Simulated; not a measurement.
# GdMg2: a relaxation

Aim: for GdMg2, find the bulk's equilibrium cell.

Method: DFT PBE+U, scalar-relativistic, plane waves, PAW.

1 further run of the same task is left out (set aside as unsound or not needed).

## (1) The system as given

Symmetry: Fd-3m, No. 227, cubic system. The conventional cell has a = 8.575 Å, b = 8.575 Å, c = 8.575 Å, α = 90.00°, β = 90.00°, γ = 90.00°. Gd (site symmetry -43m) has 12 Mg at 3.56 Å and 4 Gd at 3.71 Å as nearest neighbours. Around Mg (site symmetry -3m) lie 6 Mg at 3.03 Å.

Structure file:

```xyz
6
Lattice="0.0000 4.2875 4.2875 4.2875 0.0000 4.2875 4.2875 4.2875 0.0000" Properties=species:S:1:pos:R:3 pbc="T T T"
Gd    6.4313    6.4313    6.4313
Gd    4.2875    4.2875    4.2875
Mg    1.0719    1.0719    1.0719
Mg    1.0719    3.2156    3.2156
Mg    3.2156    1.0719    3.2156
Mg    3.2156    3.2156    1.0719
```

## (2) Probe: one point at the start

input.yaml reads:

```yaml
crystal:
  lattice:
    - [0.0, 4.2875011121, 4.2875011121]
    - [4.2875011121, 0.0, 4.2875011121]
    - [4.2875011121, 4.2875011121, 0.0]
  atoms:
    - { symbol: Gd, position: [0.75, 0.75, 0.75], spin: 7.0 }
    - { symbol: Gd, position: [0.5, 0.5, 0.5], spin: 7.0 }
    - { symbol: Mg, position: [0.125, 0.125, 0.125] }
    - { symbol: Mg, position: [0.625, 0.125, 0.125] }
    - { symbol: Mg, position: [0.125, 0.625, 0.125] }
    - { symbol: Mg, position: [0.125, 0.125, 0.625] }
basis:
  ecutwfc: 420
kpoints:
  mp_grid: { grid: [4, 4, 4] }
hamiltonian:
  xc: pbe
  hubbard: { sites: [{ species: Gd, l: f, u_eff: 6.0 }] }
scf:
  occupations: { method: gaussian, width: 0.1 }
output:
  forces: true
  stress: true
  eigenvalues: true
  hubbard: { sites: [{ species: Gd, l: f }] }
  populations: true
magnetization:
  spin_polarized: true
```

Command:

```
> dft run input.yaml --threads 4 --pin off --max-ram 10240MiB --backend cpu --events-out ev --progress --plain --runs-dir out
```

Standard output:

```text
Warning: RAYON_NUM_THREADS=4 ignored (pool sized by the plan → 4); use --threads N
Gd: projections on atomic orbitals take those of the free atom [Kr 4d10] 4f7 5s2 5p6 5d1 6s2, of charge +0.00 (hamiltonian.pseudopotentials.projection_atoms); the dataset's partial waves leave at most 2.5e-4 of an orbital's norm unspanned inside its sphere
Mg: projections on atomic orbitals take those of the free atom [He] 2s2 2p6 3s2, of charge +0.00 (hamiltonian.pseudopotentials.projection_atoms); the dataset's partial waves leave at most 2.0e-8 of an orbital's norm unspanned inside its sphere
Engine: dft, x86_64-unknown-linux-gnu
Pseudopotentials: kind: paw
Pseudopotential: Gd, paw, valence charge 18, recommended cutoff 420 eV (normal), Gd.paw
Pseudopotential: Mg, paw, valence charge 10, recommended cutoff 420 eV (normal), Mg.paw
Functional definition: PBE
  parameter kappa = 0.804
  parameter beta = 0.06672455060314922
  exchange = pbe_x(kappa = kappa, mu = beta*pi^2/3)
  correlation = pbe_c(beta = beta)
Crystal: 6 atoms, lattice volume = 157.631 Å³
Basis set: ecut = 420 eV, 3119 PW (Γ), exchange–correlation on 90×90×90 points (8 copies of the dense FFT grid, shifted against one another)
Bands: 54, of which v1, the nominal top of the filled ones, is band 38 counted from 1 (37 counted from 0)
Symmetry: 48 space group operations
Space group: Fd-3m (ITA 227), of the structure as read, at distance tolerance 5.4e-5 Å
Magnetic group: BNS 227.128 (UNI 1630), of the structure as read, at distance tolerance 5.4e-5 Å
k-points: 8 of 64
Non-local potential: Gd, projectors of the file, l = 0: 3, l = 1: 2, l = 2: 2, l = 3: 3
Non-local potential: Mg, projectors of the file, l = 0: 3, l = 1: 2, l = 2: 1
PAW form: soft (Blöchl's): semilocal exchange-correlation on the pseudo side does not see the compensation charge
PAW one-centre angular grid: Gd, 590 points (default); XC on 64 Gauss nodes
PAW one-centre angular grid: Mg, 110 points (default); XC on 64 Gauss nodes
Initial density: superposition of atomic densities (chi_scale 0.1, normalization cell)
Starting moments: Σ|m| = 14 μB on 2 of 6 sites
Initial wavefunctions: pseudopotential atomic-orbital guess
Functional: x = pbe(κ = 0.804, μ = 0.2195149727645171), c = pbe(β = 0.06672455060314922)
iter 1 solved again at ethr=1.67e-3 eV; its pass at ethr=3.10e-3 eV (dr2=1.27e0 eV) is discarded
SCF iter   1: F=—  HF=-26357.826233 eV  |F-HF|=—  |Δ(HF+E_count)|=         —  Δρ=3.36e-2 (↑1.05e-2 ↓3.36e-2)  dr2=1.27e0  dr2_m=6.07e-1  M=14.866 μB ∫|m|=14.903 μB  β_m=0.30  ethr=1.67e-3  ⟨swp⟩=1.1  Hψ=4437  notcnv=0
Mixer restart at iter 1: flushing history
preconditioner: auto → Kerker (q_TF=auto, 2.416 Å⁻¹)  [metal: Δε(μ)=0.062 eV  Ē_g=7.617 eV  σ=0.100 eV  W_gap=0.34  n_scr=26 (ndim 8)  ℏωp=15.7 eV  f_vac=0.000  D(μ)=6.91/eV (n_scr^D=58)]
spin=Collinear: Kerker preconditioning applied to the charge; magnetization (m = ρ↑ − ρ↓) channel mixes plain (no charge-response kernel on spin).
SCF iter   2: F=—  HF=-26358.589530 eV  |F-HF|=—  |Δ(HF+E_count)|=   7.63e-1  Δρ=2.79e-2 (↑9.63e-3 ↓2.79e-2)  dr2=8.56e-1  dr2_m=4.42e-1  M=15.066 μB ∫|m|=15.113 μB  β_m=0.41  ethr=1.67e-3  ⟨swp⟩=2.9  Hψ=1417  notcnv=0
SCF iter   3: F=—  HF=-26360.000668 eV  |F-HF|=—  |Δ(HF+E_count)|=    1.41e0  Δρ=5.61e-3 (↑3.69e-3 ↓5.61e-3)  dr2=1.09e-1  dr2_m=1.30e-2  M=15.805 μB ∫|m|=15.856 μB  β_m=0.52  ethr=1.13e-3  ⟨swp⟩=3.2  Hψ=2007  notcnv=0  defer=16
SCF iter   4: F=—  HF=-26359.969927 eV  |F-HF|=—  |Δ(HF+E_count)|=   3.07e-2  Δρ=3.30e-3 (↑3.30e-3 ↓3.11e-3)  dr2=5.23e-2  dr2_m=1.07e-2  M=16.260 μB ∫|m|=16.304 μB  β_m=0.76  ethr=1.43e-4  ⟨swp⟩=2.7  Hψ=1827  notcnv=0  defer=21
SCF iter   5: F=—  HF=-26360.023331 eV  |F-HF|=—  |Δ(HF+E_count)|=   5.34e-2  Δρ=2.32e-3 (↑2.32e-3 ↓1.55e-3)  dr2=2.04e-2  dr2_m=3.93e-3  M=16.539 μB ∫|m|=16.574 μB  β_m=0.88  ethr=6.88e-5  ⟨swp⟩=2.1  Hψ=1279  notcnv=0  defer=30
SCF iter   6: F=—  HF=-26360.032527 eV  |F-HF|=—  |Δ(HF+E_count)|=   9.20e-3  Δρ=1.50e-3 (↑6.85e-4 ↓1.50e-3)  dr2=8.86e-3  dr2_m=8.49e-4  M=16.926 μB ∫|m|=16.960 μB  β_m=0.85  ethr=2.68e-5  ⟨swp⟩=2.1  Hψ=1597  notcnv=0  defer=36
SCF iter   7: F=—  HF=-26360.036330 eV  |F-HF|=—  |Δ(HF+E_count)|=   3.80e-3  Δρ=6.84e-4 (↑1.78e-4 ↓6.84e-4)  dr2=1.26e-3  dr2_m=1.90e-4  M=16.976 μB ∫|m|=17.009 μB  β_m=0.92  ethr=1.17e-5  ⟨swp⟩=2.0  Hψ=1246  notcnv=0  defer=36
SCF iter   8: F=—  HF=-26360.037752 eV  |F-HF|=—  |Δ(HF+E_count)|=   1.42e-3  Δρ=7.01e-5 (↑5.91e-5 ↓7.01e-5)  dr2=2.55e-5  dr2_m=2.99e-6  M=16.978 μB ∫|m|=17.009 μB  β_m=0.96  ethr=1.65e-6  ⟨swp⟩=2.0  Hψ=1452  notcnv=0  defer=36
SCF iter   9: F=—  HF=-26360.037767 eV  |F-HF|=—  |Δ(HF+E_count)|=   1.43e-5  Δρ=1.88e-5 (↑1.78e-5 ↓1.88e-5)  dr2=2.69e-6  dr2_m=1.91e-7  M=16.977 μB ∫|m|=17.007 μB  β_m=0.98  ethr=3.36e-8  ⟨swp⟩=2.1  Hψ=1322  notcnv=0  defer=36
SCF iter  10: F=—  HF=-26360.037768 eV  |F-HF|=—  |Δ(HF+E_count)|=   9.81e-7  Δρ=3.68e-6 (↑3.68e-6 ↓2.88e-6)  dr2=3.04e-8  dr2_m=2.46e-9  M=16.976 μB ∫|m|=17.007 μB  β_m=0.89  ethr=3.54e-9  ⟨swp⟩=2.4  Hψ=1330  notcnv=0  defer=36
SCF iter  11: F=-26360.037768 eV  HF=-26360.037768 eV  |F-HF|=4.30e-9  |Δ(HF+E_count)|=   2.17e-8  Δρ=1.24e-6 (↑1.24e-6 ↓8.86e-7)  dr2=1.78e-9  dr2_m=8.49e-10  M=16.977 μB ∫|m|=17.007 μB  ethr=4.00e-11  ⟨swp⟩=8.4  Hψ=3348  notcnv=0
SCF 1 converged in 11 iterations: F = -26360.037768 eV  dr2 = 1.78e-9
SCF converged after 11 iterations
Magnetization: 16.9765 μB (46.4883 up, 29.5117 down)
Absolute magnetization: 17.0083 μB (∫|ρ↑−ρ↓|, with the PAW one-centre terms)
Spin contamination: 0.0527 ħ² per cell (⟨S²⟩ above its minimum at these occupations)
Per-site moments (μB) at R_I (Å): [(7.657661094881817, 1.4664408491975554), (7.657661094881812, 1.4664408491975556), (0.06064434820128915, 1.250584958168194), (0.06064434820128943, 1.250584958168194), (0.060644348201289264, 1.250584958168194), (0.060644348201288154, 1.250584958168194)]
Free energy (F): -26360.037768 eV
Harris-Foulkes:  -26360.037768 eV  (|F-HF|=4.30e-9)
Internal energy: -26360.002461 eV  (E = F + TS)
E sigma→0 (E₀):  -26360.020114 eV
Entropy (-TS):   -0.035307 eV (-5.884 meV/atom)
Fermi energy:    8.299249 eV
--- Per-component energies (eV) ---
  E_band       = -1569.469027
  E_kinetic    = 1108.631063
  E_local      = -10781.371933  (includes V_loc(G=0)·N_el)
  E_nonlocal   = 951.560771
  E_hartree    = 4080.412335
  E_xc         = -582.053725
  E_vxc        = -654.750617  (∫ρ·V_xc dr)
  E_hubbard    = 0.037930  (on-site DFT+U / exact-exchange correction)
  E_vhub       = -41.938500  (the Hubbard potential's part of the band-sum identity)
  E_paw        = -14063.198806  (= ΣΔE_a)
  E_vpaw       = -312.424111  (= ΣTr[D̂ρ^β])
  E_aug_tail   = -0.000010  (compensation charges beyond the density's cutoff)
  E_ewald      = -7074.020085
  E_smearing   = -0.035307  (= −TS)
  E_closure    = 0.000000  (closes the sum)
  Σ components = -26360.037768   (vs F -26360.037768, Δ=0.00e0)
--- Forces (eV/Å), atoms counted from 1 ---
  atom   1  Gd     0.00000000     0.00000000     0.00000000
  atom   2  Gd    -0.00000000     0.00000000     0.00000000
  atom   3  Mg     0.00000000    -0.00000000     0.00000000
  atom   4  Mg     0.00000000    -0.00000000    -0.00000000
  atom   5  Mg     0.00000000    -0.00000000    -0.00000000
  atom   6  Mg     0.00000000    -0.00000000     0.00000000
  max |Σ_I F_I| component: 1.81e-20 eV/Å
--- Stress (GPa, compression-positive) ---
        0.509514      -0.000000       0.000000
       -0.000000       0.509514       0.000000
        0.000000       0.000000       0.509514
  P = ⅓ Tr σ = 0.5095 GPa (5.095 kbar)
--- Band table (eV; the first three rows and the last of 16) ---
  k-point 0 ↑: bands = ["-67.2091", "-67.2051", "-67.2051", "-67.2051", "-37.3561", "-37.3288", "-34.0129", "-33.9779", "-33.9779", "-33.9779", "-33.9569", "-33.9569", "-33.9481", "-33.9481", "-33.9481", "-33.9406", "-33.9406", "-33.9406", "-14.7669", "-14.7669", "-14.7669", "-14.6241", "-14.6241", "-14.6241", "-0.1038", "-0.0882", "-0.0882", "-0.0882", "-0.0771", "-0.0771", "-0.0771", "-0.0529", "-0.0529", "-0.0529", "-0.0444", "-0.0440", "-0.0440", "-0.0440", "1.9791", "7.1871", "7.1871", "7.2264", "7.2264", "7.2264", "7.2806", "7.2823", "7.2823", "7.2823", "9.1946", "11.0126", "11.0126", "11.0126", "11.2794", "11.2794"]
  k-point 1 ↑: bands = ["-67.2087", "-67.2055", "-67.2051", "-67.2051", "-37.3533", "-37.3316", "-34.0086", "-33.9791", "-33.9766", "-33.9766", "-33.9558", "-33.9558", "-33.9512", "-33.9486", "-33.9486", "-33.9425", "-33.9425", "-33.9406", "-14.7746", "-14.7746", "-14.7648", "-14.6280", "-14.6164", "-14.6164", "-0.0996", "-0.0877", "-0.0877", "-0.0877", "-0.0778", "-0.0720", "-0.0720", "-0.0590", "-0.0590", "-0.0548", "-0.0456", "-0.0451", "-0.0451", "-0.0444", "2.4148", "5.3968", "6.5826", "6.5826", "6.8407", "7.5059", "7.5059", "7.9338", "7.9338", "8.4471", "10.0898", "10.5468", "10.7926", "10.7926", "11.2777", "11.2777"]
  k-point 2 ↑: bands = ["-67.2081", "-67.2061", "-67.2050", "-67.2050", "-37.3493", "-37.3356", "-34.0032", "-33.9813", "-33.9753", "-33.9753", "-33.9544", "-33.9536", "-33.9536", "-33.9502", "-33.9502", "-33.9444", "-33.9444", "-33.9406", "-14.7816", "-14.7816", "-14.7632", "-14.6314", "-14.6093", "-14.6093", "-0.0952", "-0.0872", "-0.0797", "-0.0797", "-0.0796", "-0.0796", "-0.0761", "-0.0589", "-0.0561", "-0.0561", "-0.0503", "-0.0503", "-0.0466", "-0.0448", "3.4510", "3.8233", "6.3545", "6.3545", "6.9639", "7.6833", "7.8490", "7.8490", "8.2007", "8.2007", "10.0849", "10.0849", "11.0972", "11.4564", "11.5229", "11.5229"]
  k-point 7 ↓: bands = ["-67.1968", "-67.1968", "-67.1948", "-67.1948", "-34.0374", "-34.0374", "-33.9882", "-33.9882", "-33.9675", "-33.9675", "-33.9393", "-33.9393", "-33.9369", "-33.9369", "-33.9325", "-33.9325", "-33.9295", "-33.9295", "-12.2784", "-12.2784", "-12.1601", "-12.1601", "-12.0396", "-12.0396", "4.4100", "4.4100", "6.0044", "6.0044", "8.2504", "8.2504", "8.9557", "8.9557", "9.8741", "9.8741", "10.4413", "10.4413", "10.9864", "10.9864", "11.2269", "11.2269", "11.2734", "11.2734", "11.2919", "11.2919", "11.3479", "11.3479", "11.3717", "11.3717", "11.3924", "11.3924", "11.6372", "11.6372", "13.2890", "13.2890"]
Occupation matrices written to <dir>
--- Löwdin populations: 6 sites ---
  site symbol       q [e]    m [muB]
     0     Gd     18.7616     8.2497
     1     Gd     18.7616     8.2497
     2     Mg      9.1932    -0.0135
     3     Mg      9.1932    -0.0135
     4     Mg      9.1932    -0.0135
     5     Mg      9.1932    -0.0135
  spilling = 0.022423 (of n_electrons = 76.000000)
--- Occupation matrices: 2 shells (run DFT+U table (all-electron-ortho-atomic); ε = 7.36e-5) ---
  Gd0 f_4F: site group Td (-43m)
  Gd0 f_4F up     Tr n = 6.9980  λ = 1.000 1.000 1.000 1.000 1.000 1.000 1.000  [xyz 1.00 (A1 1.00) A1(1.00) | 6× z3 0.17 (T1 0.50) T1(0.50)]
  Gd0 f_4F dn     Tr n = 0.0044  λ = 0.000 0.001 0.001 0.001 0.001 0.001 0.001  [xyz 1.00 (A1 1.00) A1(1.00) | 3× z3 0.33 (T2 1.00) T2(1.00) | 3× z(x2-y2) 0.33 (T1 1.00) T1(1.00)]
  Gd1 f_4F: site group Td (-43m)
  Gd1 f_4F up     Tr n = 6.9980  λ = 1.000 1.000 1.000 1.000 1.000 1.000 1.000  [xyz 1.00 (A1 1.00) A1(1.00) | 6× z3 0.17 (T1 0.50) T1(0.50)]
  Gd1 f_4F dn     Tr n = 0.0044  λ = 0.000 0.001 0.001 0.001 0.001 0.001 0.001  [xyz 1.00 (A1 1.00) A1(1.00) | 3× z3 0.33 (T2 1.00) T2(1.00) | 3× z(x2-y2) 0.33 (T1 1.00) T1(1.00)]
  Tr n, λ and their labels are of the run-group-symmetrised matrices; stabiliser: 48 of 96 elements of G0×{1,Θ} (closed), max defect 3.8e-15 at τ = 1.6e-5
```

Wall time 5.5 s (4 threads of Intel Xeon at 2.70GHz, shared host); peak memory 0.67 GiB.

By site:

```csv
atom,moment in the atom's sphere (μB),Löwdin electrons
Gd1,7.66,18.76
Gd2,7.66,18.76
Mg3,0.06,9.19
Mg4,0.06,9.19
Mg5,0.06,9.19
Mg6,0.06,9.19
```

The Löwdin counts miss 1.70 of the 76 electrons, which the atomic orbitals do not span, so they are no charges.

Read-out: pressure 0.5 GPa, largest force 0.00 eV/Å, gap on this mesh none (metal). By this gap the next run takes a mesh of 8×8×8.

(Continued in part 2 of 2.)
